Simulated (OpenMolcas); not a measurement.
**CCSD[T]/pc-1 (electric field 0.005 a.u., field axis x) run of CH3BN2 (SMILES BN=C=N)**

What is the vertical singlet–triplet gap of CH3BN2 at CCSD[T]/pc-1 (electric field 0.005 a.u., field axis x)? 

The calculation is run with OpenMolcas 26.06.

6 further runs of the same task are left out: 6 set aside as unsound or not needed.

### Step 1. The system as given

CH3BN2: 7 atoms, total charge 0, spin state singlet. SMILES: `BN=C=N`. The coordinates come from a GFN2-xTB relaxation.

Bond lengths: B1–N2 1.371 Å, N2–C3 1.195 Å, C3–N4 1.208 Å, B1–H5 1.173 Å, B1–H6 1.172 Å, N4–H7 1.002 Å. Angles: B1–N2–C3 178.6°, N2–C3–N4 168.4°, N2–B1–H5 118.7°, N2–B1–H6 118.6°, C3–N4–H7 126.4°, H5–B1–H6 122.7°.

### Step 2. The energy at CCSD[T]/pc-1 (electric field 0.005 a.u., field axis x)

calc.input reads:

```
* CH3BN2 CCSD[T]
>>> EXPORT MOLCAS_PRINT=2

&GATEWAY
 COORD
 7
 angstrom
 B       -0.864510       1.318630       0.089720
 N       -0.146910       0.151500       0.030050
 C        0.500540      -0.850270      -0.035040
 N        0.957170      -1.967820      -0.004700
 H       -0.361120       2.308300      -0.287440
 H       -1.955630       1.285070       0.515400
 H        1.870470      -2.245420      -0.307990
 BASIS=pc-1
 GROUP=NoSym

&SEWARD

&FFPT
 DIPOLE
 X -0.005

&SCF
 PRORBITALS=1 2

&RASSCF
 FILEORB=$Project.ScfOrb
 SPIN=1
 NACTEL=0 0 0
 INACTIVE=14
 RAS2=0
 OUTORBITALS=Canonical
 ORBLISTING=Few

&MOTRA
 JOBIPH
 FROZEN=4

&CCSDT
 CCT
 TRIPLES=1
 ITERATIONS=50
 EXTRAPOLATION=5 4
```

Command:

```bash
$ export MOLCAS_MEM=1860
$ pymolcas calc.input > calc.log
```

The program printed, shortened:

```text
--- Start Module: gateway ---
[...]
--- Stop Module: gateway /rc=_RC_ALL_IS_WELL_ ---
[...]
      Basis functions           71
[...]
       Convergence after  13 Iterations
[...]
::    Total SCF energy                               -173.1513051863
[...]
      Total spin, S                                     0.0000000000
[...]
      Number of active orbitals                  0
[...]
      Spin quantum number                      0.0
[...]
      Active orbitals                            0
[...]
      Number of CSFs                             1
[...]
      Number of root(s) required                 1
[...]
      Convergence after  4 iterations
[...]
      Natural orbitals and occupation numbers for root  1
      ************************************************************************************************************************
      *                                                    Final results                                                     *
      ************************************************************************************************************************
[...]
::    RASSCF root number  1 Total energy:   -173.15130519
[...]
      Total electronic charge=   28.000000
      Total            charge=   -0.000000
[...]
      Dipole Moment (debye):
      Origin of the operator (angstrom)=    0.1367   -0.3657    0.0156
                   X=  2.0994E+00               Y=  4.9004E-03               Z= -7.3449E-01           Total=  2.2242E+00
      Quadrupole Moment (debye*angstrom):
[...]
--- Start Module: motra ---
[...]
      *** WARNING: Default frozen orbitals is overwritten by user input.
      *** Default values:   4
[...]
--- Stop Module: motra /rc=_RC_ALL_IS_WELL_ ---
--- Start Module: ccsdt ---
[...]
      Convergence after                    13  Iterations
      Total energy (diff) :    -173.69747663      -0.00000001
[...]
       CCSD     =      -173.6974766349028
[...]
--- Stop Module: ccsdt /rc=_RC_ALL_IS_WELL_ ---
[...]
```

Run time: 21 s. Hardware: 1 thread of Arm Neoverse V1, shared host; peak memory 0.42 GiB.

### Step 3. The triplet

calc.inp reads:

```
>>> EXPORT MOLCAS_PRINT=2

&GATEWAY
 Coord
 7
 angstrom
 B       -0.864510       1.318630       0.089720
 N       -0.146910       0.151500       0.030050
 C        0.500540      -0.850270      -0.035040
 N        0.957170      -1.967820      -0.004700
 H       -0.361120       2.308300      -0.287440
 H       -1.955630       1.285070       0.515400
 H        1.870470      -2.245420      -0.307990
 Basis=pc-1
 Group=NoSym

&SEWARD

&FFPT
 Dipole
 X -0.005

&SCF
 UHF
 Spin=3
 PrOrbitals=1 2

&RASSCF
 FileOrb=$Project.UnaOrb
 Spin=3
 Nactel=2 0 0
 Inactive=13
 Ras2=2
 OutOrbitals=Canonical
 OrbListing=Few

&MOTRA
 JobIph
 Frozen=4

&CCSDT
 CCT
 Triples=1
 Iterations=50
 Extrapolation=5 4
```

Command:

```bash
$ export MOLCAS_MEM=1860
$ pymolcas calc.inp > calc.log
```

The program printed, shortened:

```text
--- Start Module: gateway ---
[...]
--- Stop Module: gateway /rc=_RC_ALL_IS_WELL_ ---
[...]
      Basis functions           71
[...]
       Convergence after  36 Iterations
[...]
::    Total SCF energy                               -172.9733665357
[...]
      Total spin, S                                     1.0540897132
[...]
      Number of active orbitals                  2
[...]
      Spin quantum number                      1.0
[...]
      Active orbitals                            2
[...]
      Number of CSFs                             1
[...]
      Number of root(s) required                 1
[...]
      Convergence after 28 iterations
[...]
      printout of CI-coefficients larger than  0.05 for root  1
      energy=    -172.951691
      conf/sym  11     Coeff  Weight
             1  uu   1.00000 1.00000
      Natural orbitals and occupation numbers for root  1
      sym 1:   1.000000   1.000000
      ************************************************************************************************************************
      *                                                    Final results                                                     *
[...]
::    RASSCF root number  1 Total energy:   -172.95169101
[...]
      Total electronic charge=   28.000000
      Total            charge=   -0.000000
[...]
      Dipole Moment (debye):
      Origin of the operator (angstrom)=    0.1367   -0.3657    0.0156
                   X=  4.0025E+00               Y= -3.4953E+00               Z= -7.7896E-01           Total=  5.3706E+00
      Quadrupole Moment (debye*angstrom):
[...]
--- Start Module: motra ---
[...]
      *** WARNING: Default frozen orbitals is overwritten by user input.
      *** Default values:   4
[...]
--- Stop Module: motra /rc=_RC_ALL_IS_WELL_ ---
--- Start Module: ccsdt ---
[...]
      Convergence after                    25  Iterations
      Total energy (diff) :    -173.51420373       0.00000005
[...]
       CCSD     =      -173.5142037330639
[...]
--- Stop Module: ccsdt /rc=_RC_ALL_IS_WELL_ ---
[...]
```

It took 36 s on 1 thread of Arm Neoverse V1, shared host; peak memory 0.42 GiB.

### Step 4. Summary of results

Level: CCSD[T]/pc-1 (electric field 0.005 a.u., field axis x), 4 core orbitals frozen.

| quantity | value |
| --- | --- |
| singlet: total energy | -173.72088 Eh |
| singlet: dipole moment (mean-field density) | 2.22 D |
| singlet: HOMO–LUMO gap (Hartree–Fock orbitals) | 13.11 eV |
| singlet: correlation energy (4 core orbitals frozen) | -569.6 mEh |
| triplet: total energy | -173.54178 Eh |
| vertical energy of the triplet above the singlet | 4.874 eV |

**Reading.** At this shape the triplet lies 4.87 eV (112 kcal/mol) above the singlet. Mulliken charges (singlet) of the mean-field density run from -0.61 on N2 to +0.70 on C3; they depend strongly on the basis.
